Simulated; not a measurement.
# MnC3: from a guess to a relaxed structure

Where does this trial cell of MnC3 go when cell and atoms are let free?

Program: an electronic-structure code. Level of theory: DFT PBE, scalar-relativistic, plane waves, PAW. These are calculated values, not measurements.

**1. Starting point**

It takes space group P6/mmm (No. 191, hexagonal). The conventional cell has a = 3.641 Å, b = 3.641 Å, c = 4.387 Å, α = 90.00°, β = 90.00°, γ = 120.00°. Mn (site symmetry 6/mmm) has 8 C at 2.10 to 2.19 Å as nearest neighbours. C (site symmetry -6m2) is surrounded by 3 Mn at 2.10 Å and 3 C at 2.10 Å. C (site symmetry 6/mmm) is surrounded by 2 Mn at 2.19 Å.

Coordinates:

```cif
data_structure
_symmetry_space_group_name_H-M 'P6/mmm'
_symmetry_Int_Tables_number 191
_cell_length_a 3.6407
_cell_length_b 3.6407
_cell_length_c 4.3872
_cell_angle_alpha 90.000
_cell_angle_beta 90.000
_cell_angle_gamma 120.000
_cell_volume 50.36
loop_
_atom_site_label
_atom_site_type_symbol
_atom_site_symmetry_multiplicity
_atom_site_Wyckoff_symbol
_atom_site_fract_x
_atom_site_fract_y
_atom_site_fract_z
_atom_site_occupancy
Mn1 Mn 1 a 0.00000 0.00000 0.00000 1
C1 C 2 c 0.33333 0.66667 0.00000 1
C2 C 1 b 0.00000 0.00000 0.50000 1
```

Recipe of the guess: random cell by space group and Wyckoff sites (P6/mmm, No. 191). The dimensions are guesses.

**2. The guess as it stands, on a coarse mesh**

input.yaml reads:

```yaml
crystal:
  lattice:
    - [3.64070199, 0.0, 0.0]
    - [-1.82035099, 3.15294041, 0.0]
    - [0.0, 0.0, 4.38724969]
  atoms:
    - { symbol: Mn, position: [0.0, 0.0, 0.0], spin: 4.0 }
    - { symbol: C, position: [0.33333333, 0.66666667, 0.0] }
    - { symbol: C, position: [0.66666667, 0.33333333, 0.0] }
    - { symbol: C, position: [0.0, 0.0, 0.5] }
basis:
  ecutwfc: 420
kpoints:
  mp_grid: { grid: [6, 6, 4] }
hamiltonian:
  xc: pbe
scf:
  occupations: { method: gaussian, width: 0.1 }
  lower_state_search: "off"
output:
  forces: true
  stress: true
  eigenvalues: true
  populations: true
magnetization:
  spin_polarized: true
```

Launch:

```
> dft run input.yaml --threads 1 --pin off --max-ram 2560MiB --backend cpu --events-out ev --progress --plain --runs-dir out
```

Output, shortened:

```text
Warning: RAYON_NUM_THREADS=1 ignored (pool sized by the plan → 1); use --threads N
[...]
Pseudopotentials: kind: paw
Pseudopotential: Mn, paw, valence charge 15, recommended cutoff 420 eV (normal), Mn.paw
Pseudopotential: C, paw, valence charge 4, recommended cutoff 420 eV (normal), C.paw
Functional definition: PBE
[...]
Crystal: 4 atoms, lattice volume = 50.361 Å³
Basis set: ecut = 420 eV, 987 PW (Γ), exchange–correlation on 50×50×60 points (8 copies of the dense FFT grid, shifted against one another)
Bands: 20, of which v1, the nominal top of the filled ones, is band 14 counted from 1 (13 counted from 0)
Symmetry: 24 space group operations
Space group: P6/mmm (ITA 191), of the structure as read, at distance tolerance 3.7e-5 Å
Magnetic group: BNS 191.233 (UNI 1463), of the structure as read, at distance tolerance 3.7e-5 Å
k-points: 21 of 144
[...]
WARN: the starting moments were not kept: the SCF closed with an absolute magnetisation of 1.9e-5 μB, where they sum to 4 μB in size (1 site). That is at most 0.1 of that sum. Measured as dr2_m measures the in/out step, that magnetisation stands 1.3e-10 eV from none, at or under the [...]
  atom   1  Mn     0.00000000    -0.00000000     0.00000000
  atom   2  C      0.00000000     0.00000000     0.00000000
  atom   3  C     -0.00000000    -0.00000000     0.00000000
  atom   4  C      0.00000000     0.00000000     0.00000000
[...]
--- Stress (GPa, compression-positive) ---
      -20.003216      -0.000000       0.000000
       -0.000000     -20.003216       0.000000
        0.000000       0.000000     -42.866460
  P = ⅓ Tr σ = -27.6243 GPa (-276.243 kbar)
--- Band table (eV; the first three rows and the last of 42) ---
  k-point 0 ↑: bands = ["-72.7198", "-41.5872", "-41.3860", "-41.3860", "-7.0869", "-2.3805", "1.3243", "1.3243", "2.4039", "2.5852", "6.1109", "6.1109", "6.8536", "6.8536", "7.5785", "8.0293", "9.4380", "9.4380", "9.4491", "10.1629"]
[...]
--- Löwdin populations: 4 sites ---
  site symbol       q [e]    m [muB]
     0     Mn     14.2390    -0.0000
     1      C      4.2011     0.0000
     2      C      4.2011     0.0000
     3      C      4.2621     0.0000
  spilling = 0.003579 (of n_electrons = 27.000000)
```

It took 6 s on 1 thread of Intel Xeon at 2.70GHz, shared host; peak memory 0.34 GiB.

By site:

```
atom  Löwdin electrons
 Mn1             14.24
  C2              4.20
  C3              4.20
  C4              4.26
```

Read-out: pressure -27.6 GPa, largest force 0.00 eV/Å, gap on this mesh none (metal). A guess like this is first relaxed loosely on the coarse mesh.

**3. Coarse relaxation**

Changes to input.yaml since step 2:

```diff
@@ -26 +26,6 @@
   spin_polarized: true
+relax:
+  adjacent_minimum: "off"
+  f_tol: 0.04
+  max_steps: 70
+  cell: { stress_tol: 0.4 }
```

Launch:

```
> dft run input.yaml --threads 1 --pin off --max-ram 2560MiB --backend cpu --events-out ev --progress --plain --runs-dir out
```

Output:

```text
Warning: RAYON_NUM_THREADS=1 ignored (pool sized by the plan → 1); use --threads N
Engine: dft, x86_64-unknown-linux-gnu
[... 4 set-up lines as earlier in the session ...]
  parameter kappa = 0.804
  parameter beta = 0.06672455060314922
  exchange = pbe_x(kappa = kappa, mu = beta*pi^2/3)
  correlation = pbe_c(beta = beta)
Crystal: 4 atoms, lattice volume = 50.361 Å³
Basis set: ecut = 420 eV, 987 PW (Γ), exchange–correlation on 50×50×60 points (8 copies of the dense FFT grid, shifted against one another)
Bands: 20, of which v1, the nominal top of the filled ones, is band 14 counted from 1 (13 counted from 0)
[... 2 set-up lines as earlier in the session ...]
Magnetic group: BNS 191.233 (UNI 1463), of the structure as read, at distance tolerance 3.7e-5 Å
k-points: 21 of 144
Non-local potential: Mn, projectors of the file, l = 0: 3, l = 1: 2, l = 2: 3, l = 3: 1
Non-local potential: C, projectors of the file, l = 0: 2, l = 1: 2, l = 2: 1
PAW form: soft (Blöchl's): semilocal exchange-correlation on the pseudo side does not see the compensation charge
PAW one-centre angular grid: Mn, 590 points (default); XC on 64 Gauss nodes
PAW one-centre angular grid: C, 110 points (default); XC on 64 Gauss nodes
Initial density: superposition of atomic densities (chi_scale 0.1, normalization cell, long waves kept (reshape's long-wave potential 0.01 eV rms))
Starting moments: Σ|m| = 4 μB on 1 of 4 sites
Initial wavefunctions: pseudopotential atomic-orbital guess
Functional: x = pbe(κ = 0.804, μ = 0.2195149727645171), c = pbe(β = 0.06672455060314922)
SCF iter   1: F=—  HF=-4641.027053 eV  |F-HF|=—  |Δ(HF+E_count)|=         —  Δρ=1.18e-1 (↑5.59e-2 ↓1.18e-1)  dr2=1.08e1  dr2_m=2.61e0  M=1.658 μB ∫|m|=2.677 μB  β_m=0.30  ethr=3.10e-3  ⟨swp⟩=4.8  Hψ=3372  notcnv=0
preconditioner: auto → Kerker (q_TF=auto, 2.459 Å⁻¹)  [metal: Δε(μ)=0.034 eV  Ē_g=7.456 eV  σ=0.100 eV  W_gap=0.19  n_scr=20 (ndim 8)  ℏωp=22.8 eV  f_vac=0.000  D(μ)=3.49/eV (n_scr^D=40)]
spin=Collinear: Kerker preconditioning applied to the charge; magnetization (m = ρ↑ − ρ↓) channel mixes plain (no charge-response kernel on spin).
SCF iter   2: F=—  HF=-4640.378020 eV  |F-HF|=—  |Δ(HF+E_count)|=   6.49e-1  Δρ=1.34e-1 (↑1.34e-1 ↓5.71e-2)  dr2=3.86e0  dr2_m=3.68e0  M=1.282 μB ∫|m|=2.783 μB  β_m=0.30  ethr=3.10e-3  ⟨swp⟩=3.2  Hψ=1843  notcnv=0  defer=58
Mixer restart at iter 2: flushing history
spin-set hold released at iteration 2 (the charge has settled, or the pull on large starting moments outlasts its swing): the magnetisation degrees of freedom join the quasi-Newton model from the next iteration; the mixer history was flushed
SCF iter   3: F=—  HF=-4640.572168 eV  |F-HF|=—  |Δ(HF+E_count)|=   1.94e-1  Δρ=9.04e-2 (↑3.20e-2 ↓9.04e-2)  dr2=4.98e0  dr2_m=1.41e0  M=1.458 μB ∫|m|=2.637 μB  β_m=0.34  ethr=3.10e-3  ⟨swp⟩=2.4  Hψ=1839  notcnv=0  defer=53
SCF iter   4: F=—  HF=-4640.743846 eV  |F-HF|=—  |Δ(HF+E_count)|=   1.72e-1  Δρ=1.15e-1 (↑1.15e-1 ↓3.29e-2)  dr2=4.79e0  dr2_m=1.96e0  M=0.875 μB ∫|m|=2.443 μB  β_m=0.06  ethr=3.10e-3  ⟨swp⟩=3.5  Hψ=1791  notcnv=0  defer=56
SCF iter   5: F=—  HF=-4640.480283 eV  |F-HF|=—  |Δ(HF+E_count)|=   2.64e-1  Δρ=5.41e-2 (↑5.41e-2 ↓4.61e-2)  dr2=4.17e-1  dr2_m=1.08e0  M=0.953 μB ∫|m|=2.419 μB  β_m=0.14  ethr=3.10e-3  ⟨swp⟩=2.2  Hψ=1478  notcnv=0  defer=52
SCF iter   6: F=—  HF=-4640.659604 eV  |F-HF|=—  |Δ(HF+E_count)|=   1.79e-1  Δρ=3.54e-2 (↑2.63e-2 ↓3.54e-2)  dr2=2.05e-1  dr2_m=4.24e-1  M=0.505 μB ∫|m|=1.999 μB  β_m=0.37  ethr=1.54e-3  ⟨swp⟩=2.6  Hψ=1435  notcnv=0  defer=52
SCF iter   7: F=—  HF=-4640.857005 eV  |F-HF|=—  |Δ(HF+E_count)|=   1.97e-1  Δρ=1.64e-2 (↑9.87e-3 ↓1.64e-2)  dr2=1.13e-1  dr2_m=2.67e-2  M=-0.291 μB ∫|m|=1.302 μB  β_m=0.68  ethr=7.58e-4  ⟨swp⟩=2.2  Hψ=1666  notcnv=0  defer=53
SCF iter   8: F=—  HF=-4640.861524 eV  |F-HF|=—  |Δ(HF+E_count)|=   4.52e-3  Δρ=8.23e-3 (↑8.23e-3 ↓5.21e-3)  dr2=1.71e-2  dr2_m=1.76e-2  M=-0.231 μB ∫|m|=1.136 μB  β_m=0.84  ethr=4.20e-4  ⟨swp⟩=2.6  Hψ=1561  notcnv=0  defer=56
SCF iter   9: F=—  HF=-4640.881710 eV  |F-HF|=—  |Δ(HF+E_count)|=   2.02e-2  Δρ=6.31e-3 (↑2.96e-3 ↓6.31e-3)  dr2=8.13e-3  dr2_m=9.28e-3  M=-0.192 μB ∫|m|=0.859 μB  β_m=0.92  ethr=6.33e-5  ⟨swp⟩=2.1  Hψ=1264  notcnv=0  defer=56
SCF iter  10: F=—  HF=-4640.898100 eV  |F-HF|=—  |Δ(HF+E_count)|=   1.64e-2  Δρ=3.70e-3 (↑3.10e-3 ↓3.70e-3)  dr2=1.00e-2  dr2_m=3.67e-3  M=-0.139 μB ∫|m|=0.483 μB  β_m=0.96  ethr=3.01e-5  ⟨swp⟩=2.1  Hψ=1352  notcnv=0  defer=58
SCF iter  11: F=—  HF=-4640.905537 eV  |F-HF|=—  |Δ(HF+E_count)|=   7.44e-3  Δρ=3.41e-3 (↑3.41e-3 ↓2.26e-3)  dr2=8.97e-4  dr2_m=3.52e-3  M=-0.061 μB ∫|m|=0.390 μB  β_m=0.88  ethr=3.01e-5  ⟨swp⟩=2.1  Hψ=1346  notcnv=0  defer=56
SCF iter  12: F=—  HF=-4640.909034 eV  |F-HF|=—  |Δ(HF+E_count)|=   3.50e-3  Δρ=3.06e-3 (↑1.90e-3 ↓3.06e-3)  dr2=1.20e-3  dr2_m=2.73e-3  M=-0.023 μB ∫|m|=0.225 μB  β_m=0.94  ethr=3.32e-6  ⟨swp⟩=2.0  Hψ=1391  notcnv=0  defer=54
SCF iter  13: F=—  HF=-4640.910884 eV  |F-HF|=—  |Δ(HF+E_count)|=   1.85e-3  Δρ=1.22e-3 (↑1.20e-3 ↓1.22e-3)  dr2=3.27e-3  dr2_m=4.05e-5  M=-0.020 μB ∫|m|=0.067 μB  β_m=0.84  ethr=3.32e-6  ⟨swp⟩=2.1  Hψ=1332  notcnv=0  defer=54
SCF iter  14: F=—  HF=-4640.910906 eV  |F-HF|=—  |Δ(HF+E_count)|=   2.24e-5  Δρ=7.78e-4 (↑3.12e-4 ↓7.78e-4)  dr2=5.62e-4  dr2_m=5.33e-5  M=-0.012 μB ∫|m|=0.020 μB  β_m=0.92  ethr=3.32e-6  ⟨swp⟩=1.9  Hψ=1080  notcnv=0  defer=54
SCF iter  15: F=—  HF=-4640.910934 eV  |F-HF|=—  |Δ(HF+E_count)|=   2.74e-5  Δρ=2.07e-4 (↑1.28e-4 ↓2.07e-4)  dr2=6.90e-5  dr2_m=3.43e-6  M=-0.004 μB ∫|m|=0.008 μB  β_m=0.80  ethr=2.08e-6  ⟨swp⟩=1.5  Hψ=857  notcnv=0  defer=54
SCF iter  16: F=—  HF=-4640.910994 eV  |F-HF|=—  |Δ(HF+E_count)|=   6.02e-5  Δρ=3.06e-5 (↑2.69e-5 ↓3.06e-5)  dr2=5.66e-7  dr2_m=2.82e-7  M=-0.001 μB ∫|m|=0.003 μB  β_m=0.90  ethr=2.56e-7  ⟨swp⟩=1.5  Hψ=847  notcnv=0  defer=54
SCF iter  17: F=—  HF=-4640.910995 eV  |F-HF|=—  |Δ(HF+E_count)|=   1.38e-6  Δρ=1.63e-5 (↑1.63e-5 ↓1.08e-5)  dr2=4.91e-7  dr2_m=9.97e-9  M=-0.000 μB ∫|m|=0.000 μB  β_m=0.95  ethr=2.10e-9  ⟨swp⟩=2.0  Hψ=1183  notcnv=0  defer=54
iter 18 did not close the SCF: its close was put off for a magnetic moment that had not settled (scf_convergence_deferred on its scf_iter line)
SCF iter  18: F=-4640.910995 eV  HF=-4640.910995 eV  |F-HF|=2.42e-9  |Δ(HF+E_count)|=   2.84e-8  Δρ=3.57e-6 (↑3.57e-6 ↓2.96e-6)  dr2=1.02e-8  dr2_m=2.87e-9  M=0.000 μB ∫|m|=0.000 μB  β_m=0.98  ethr=3.70e-10  ⟨swp⟩=7.9  Hψ=3577  notcnv=0
iter 19 did not close the SCF: its close was put off for a magnetic moment that had not settled (scf_convergence_deferred on its scf_iter line)
SCF iter  19: F=-4640.910995 eV  HF=-4640.910995 eV  |F-HF|=5.84e-9  |Δ(HF+E_count)|=   1.21e-8  Δρ=2.38e-6 (↑2.38e-6 ↓2.01e-6)  dr2=7.34e-9  dr2_m=5.07e-10  M=0.000 μB ∫|m|=0.000 μB  β_m=0.99  ethr=3.80e-11  ⟨swp⟩=2.0  Hψ=2279  notcnv=0
iter 20 did not close the SCF: its close was put off for a magnetic moment that had not settled (scf_convergence_deferred on its scf_iter line)
SCF iter  20: F=-4640.910995 eV  HF=-4640.910995 eV  |F-HF|=9.50e-10  |Δ(HF+E_count)|=   1.66e-9  Δρ=9.37e-7 (↑6.68e-7 ↓9.37e-7)  dr2=1.32e-9  dr2_m=1.03e-10  M=0.000 μB ∫|m|=0.000 μB  β_m=0.95  ethr=2.72e-11  ⟨swp⟩=1.4  Hψ=2148  notcnv=0
iter 21 did not close the SCF: its close was put off for a magnetic moment that had not settled (scf_convergence_deferred on its scf_iter line)
SCF iter  21: F=-4640.910995 eV  HF=-4640.910995 eV  |F-HF|=7.15e-10  |Δ(HF+E_count)|=  4.60e-10  Δρ=7.29e-7 (↑4.90e-7 ↓7.29e-7)  dr2=8.39e-10  dr2_m=3.23e-11  M=0.000 μB ∫|m|=0.000 μB  β_m=0.80  ethr=4.89e-12  ⟨swp⟩=1.0  Hψ=2008  notcnv=0
SCF iter  22: F=-4640.910995 eV  HF=-4640.910995 eV  |F-HF|=1.82e-12  |Δ(HF+E_count)|=  1.62e-10  Δρ=1.06e-7 (↑5.37e-8 ↓1.06e-7)  dr2=8.37e-12  dr2_m=2.24e-12  M=0.000 μB ∫|m|=0.000 μB  ethr=3.11e-12  ⟨swp⟩=1.0  Hψ=2066  notcnv=0
WARN: the starting moments were not kept: the SCF closed with an absolute magnetisation of 1.9e-5 μB, where they sum to 4 μB in size (1 site). That is at most 0.1 of that sum. Measured as dr2_m measures the in/out step, that magnetisation stands 1.3e-10 eV from none, at or under the dr2_threshold of 1.0e-7 eV: it is no larger than a step whose dr2_m would equal this threshold. The system may hold no moment; this SCF shows only that its start led to no more than that. To try another start: raise the starting moments (crystal.atoms[].spin, magnetization.per_species, magnetization.initial_magnetization, or on a non-collinear deck that types none of these the spinor_matrix: blocks that start its atoms; where the total moment is fixed, keep their sum and leave initial_magnetization as it is; typed ones take the place of any that the run laid by itself, positive ones on a crystal's lanthanoids without a Hubbard term where scf.initial_density.shell_occupations: [] is typed) or, if the notice of its spin-set hold's release reads "site moments contracting" or "site moments show no strong build", lengthen the hold (scf.mixing.spin_hold: { on: { confirm: 4 } }). Each may lead to a state that holds a moment. A second SCF, from the converged charge density, with the starting moments and any scf.initial_density.shell_occupations laid on it anew, would have followed, and was not run: the deck does not ask for one (magnetization.retry_lost_moments is false, the default). To let it run, set magnetization.retry_lost_moments: true and run the deck again, where that key's refused combinations let it; where memory then withholds it, that run's warning says so.
SCF 1 converged in 22 iterations: F = -4640.910995 eV  dr2 = 8.37e-12
relax step   1: F+E_penalty+E_count = -4640.91099547 eV  Δ(F+E_penalty+E_count) = +0.000e0 eV  max|allowed force component| = 1.203e-15 eV/Å  Δτ_max = 0.0000 Å  P = -27.624 GPa  Ω = 50.361 Å³  (22 SCF iters, dr2 threshold 1.00e-7 eV, accepted)
[... 30 lines left out ...]
relax step   2: F+E_penalty+E_count = -4641.71114928 eV  Δ(F+E_penalty+E_count) = -8.002e-1 eV  max|allowed force component| = 2.035e-16 eV/Å  Δτ_max = 0.0000 Å  P = -22.877 GPa  Ω = 46.421 Å³  energy of the carried Pulay correction = +6.708e-3 eV  (17 SCF iters, dr2 threshold 4.00e-7 eV, accepted)
[... 27 lines left out ...]
relax step   3: F+E_penalty+E_count = -4642.30587813 eV  Δ(F+E_penalty+E_count) = -5.947e-1 eV  max|allowed force component| = 8.142e-16 eV/Å  Δτ_max = 0.0000 Å  P = -15.599 GPa  Ω = 42.967 Å³  energy of the carried Pulay correction = +1.306e-2 eV  (16 SCF iters, dr2 threshold 4.00e-7 eV, accepted)
[... 28 lines left out ...]
relax step   4: F+E_penalty+E_count = -4642.61553246 eV  Δ(F+E_penalty+E_count) = -3.097e-1 eV  max|allowed force component| = 4.256e-16 eV/Å  Δτ_max = 0.0000 Å  P = -2.804 GPa  Ω = 39.485 Å³  energy of the carried Pulay correction = +1.995e-2 eV  (16 SCF iters, dr2 threshold 4.00e-7 eV, accepted)
[... 28 lines left out ...]
relax step   5: F+E_penalty+E_count = -4642.62324654 eV  Δ(F+E_penalty+E_count) = -7.714e-3 eV  max|allowed force component| = 2.220e-16 eV/Å  Δτ_max = 0.0000 Å  P = +0.038 GPa  Ω = 38.892 Å³  energy of the carried Pulay correction = +2.118e-2 eV  (15 SCF iters, dr2 threshold 4.00e-7 eV, accepted)
[... 13 lines left out ...]
relax step   6: F+E_penalty+E_count = -4642.61508669 eV  Δ(F+E_penalty+E_count) = +8.160e-3 eV  max|allowed force component| = 4.811e-16 eV/Å  Δτ_max = 0.0000 Å  P = -0.264 GPa  Ω = 38.892 Å³  stress off target by 3.18e-1 GPa  SCF on the basis re-selected at this cell (its energy is not comparable with the rows above)  (7 SCF iters)
basis re-selected at this cell: Δ(F+E_penalty+E_count) = +8.160e-3 eV, ΔP = -0.302 GPa vs the last step (what re-selecting the basis moved, of the pressure what is left beyond the Pulay correction that the steps carried, after the strain that the cell walked since its last selection, with what the two solves' SCF thresholds leave and, on support functions, any second-order correction that the steps lacked; it is no measure of the basis error at this ecutwfc). The dense FFT grid was sized anew with the basis: this SCF ran on 24×24×25 points, the steps before it on 25×25×30, so part of this shift can come from that change (see relax.cell in the input reference). This SCF's stress stands 3.18e-1 GPa from its target on what of the cell is left free (relax.cell.stress_tol is 4.00e-1 GPa) and its largest allowed force component is 4.81e-16 eV/Å (relax.f_tol is 4.00e-2 eV/Å): within both
SCF converged after 7 iterations
Magnetization: 0.0000 μB (13.5000 up, 13.5000 down)
Absolute magnetization: 0.0000 μB (∫|ρ↑−ρ↓|, with the PAW one-centre terms)
Spin contamination: 0.0000 ħ² per cell (⟨S²⟩ above its minimum at these occupations)
Per-site moments (μB) at R_I (Å): [(-1.7041908036626636e-6, 0.7650649692778058), (2.3889656764310867e-6, 0.8286585927112808), (2.3889656765144797e-6, 0.8286585927112808), (3.1263868264083238e-6, 0.7650649692778058)]
Free energy (F): -4642.615087 eV
Harris-Foulkes:  -4642.615087 eV  (|F-HF|=1.16e-9)
Internal energy: -4642.597740 eV  (E = F + TS)
E sigma→0 (E₀):  -4642.606413 eV
Entropy (-TS):   -0.017347 eV (-4.337 meV/atom)
Fermi energy:    10.380767 eV
--- Per-component energies (eV) ---
  E_band       = -279.361204
  E_kinetic    = 553.538594
  E_local      = -2834.391183  (includes V_loc(G=0)·N_el)
  E_nonlocal   = 313.915286
  E_hartree    = 1154.831169
  E_xc         = -255.630590
  E_vxc        = -321.304904  (∫ρ·V_xc dr)
  E_paw        = -1586.076641  (= ΣΔE_a)
  E_vpaw       = -300.778387  (= ΣTr[D̂ρ^β])
  E_aug_tail   = 0.000001  (compensation charges beyond the density's cutoff)
  E_ewald      = -1988.784376
  E_smearing   = -0.017347  (= −TS)
  E_closure    = 0.000000  (closes the sum)
  Σ components = -4642.615087   (vs F -4642.615087, Δ=0.00e0)
--- Forces (eV/Å), atoms counted from 1 ---
  atom   1  Mn     0.00000000    -0.00000000     0.00000000
  atom   2  C     -0.00000000     0.00000000     0.00000000
  atom   3  C      0.00000000     0.00000000     0.00000000
  atom   4  C      0.00000000    -0.00000000     0.00000000
  max |Σ_I F_I| component: 1.48e-16 eV/Å
--- Stress (GPa, compression-positive) ---
       -0.318424      -0.000000       0.000000
       -0.000000      -0.318424       0.000000
        0.000000       0.000000      -0.154054
  P = ⅓ Tr σ = -0.2636 GPa (-2.636 kbar)
--- Band table (eV; the first three rows and the last of 42) ---
  k-point 0 ↑: bands = ["-69.3862", "-38.3856", "-38.0612", "-38.0612", "-5.0765", "0.3739", "3.7293", "3.7293", "5.6156", "6.3097", "9.1951", "9.1951", "9.6339", "9.6339", "12.1274", "12.4525", "13.2156", "13.9161", "13.9161", "14.1311"]
  k-point 1 ↑: bands = ["-69.3863", "-38.3860", "-38.0609", "-38.0609", "-4.7858", "0.0960", "3.7642", "3.7642", "5.3361", "6.3880", "8.0798", "8.0798", "9.8041", "11.0972", "11.0972", "12.9408", "13.7416", "13.7416", "14.1525", "14.1525"]
  k-point 2 ↑: bands = ["-69.3863", "-38.3863", "-38.0606", "-38.0606", "-4.4371", "-0.2903", "3.7995", "3.7995", "5.2540", "6.4706", "7.5949", "7.5949", "8.6498", "12.1051", "12.1051", "12.6728", "13.3958", "13.3958", "14.1757", "14.1757"]
  k-point 20 ↓: bands = ["-69.3848", "-38.3837", "-38.0797", "-38.0797", "-0.9458", "-0.9458", "1.3423", "3.0037", "5.0333", "5.0333", "5.3981", "8.3074", "8.3074", "11.5169", "11.5169", "13.1312", "13.1312", "14.9994", "14.9994", "16.2138"]
--- Relaxed structure (5 steps of the walk, 5 accepted, 1 SCFs on fresh bases) ---
  F+E_penalty+E_count = -4642.61508669 eV   max|allowed force component| = 4.811e-16 eV/Å   (the final SCF, on the basis selected at the relaxed cell)
  cell:  # Å, volume = 38.8919 Å³
    - [3.4794637204956693, -2.7589038180544254e-9, 0.0]
    - [-1.7397318578585537, 3.013303974875019, 0.0]
    - [0.0, 0.0, 3.7094059116499674]
  atoms:
    - { symbol: Mn, position: [-1.514209384537536e-34, -1.463461581880161e-34, 0.0] }
    - { symbol: C, position: [0.33333333333333337, 0.6666666666666667, 0.0] }
    - { symbol: C, position: [0.6666666666666667, 0.3333333333333334, 0.0] }
    - { symbol: C, position: [-1.4205607755702197e-34, -3.9449834039025934e-35, 0.5] }
--- Löwdin populations: 4 sites ---
  site symbol       q [e]    m [muB]
     0     Mn     14.3523    -0.0000
     1      C      4.1395     0.0000
     2      C      4.1395     0.0000
     3      C      4.2681     0.0000
  spilling = 0.003731 (of n_electrons = 27.000000)
```

Wall time 29 s (1 thread of Intel Xeon at 2.70GHz, shared host); peak memory 0.37 GiB.

The steps of the relaxation:

| step | E - E(step 1) (eV/cell) | largest force component (eV/Å) | pressure (GPa) | volume (Å³) |
| --- | --- | --- | --- | --- |
| 1 | 0.0000 | 0.0000 | -27.62 | 50.36 |
| 2 | -0.8002 | 0.0000 | -22.88 | 46.42 |
| 3 | -1.3949 | 0.0000 | -15.60 | 42.97 |
| 4 | -1.7045 | 0.0000 | -2.80 | 39.48 |
| 5 | -1.7123 | 0.0000 | 0.04 | 38.89 |
| 6 | -1.7041 | 0.0000 | -0.26 | 38.89 |

Step 1 is the start. Step 6 repeats the geometry before it on a plane-wave basis chosen anew for that cell, so its energy need not be comparable with the rows above.

|  | before | after | change |
| --- | --- | --- | --- |
| a (Å) | 3.641 | 3.479 | -4.4 % |
| b (Å) | 3.641 | 3.479 | -4.4 % |
| c (Å) | 4.387 | 3.709 | -15.5 % |
| volume (Å³/atom) | 12.59 | 9.72 | -22.8 % |
| shortest distance (Å) | 2.102 | 1.855 | -11.8 % |
| space group (0.01 Å) | P6/mmm | P6/mmm | same |

The run keeps the 24 symmetry operations of the start, so it could not have lowered the symmetry.

Site by site:

```
atom  Löwdin electrons
 Mn1             14.35
  C2              4.14
  C3              4.14
  C4              4.27
```

[end of part 1 of 3]
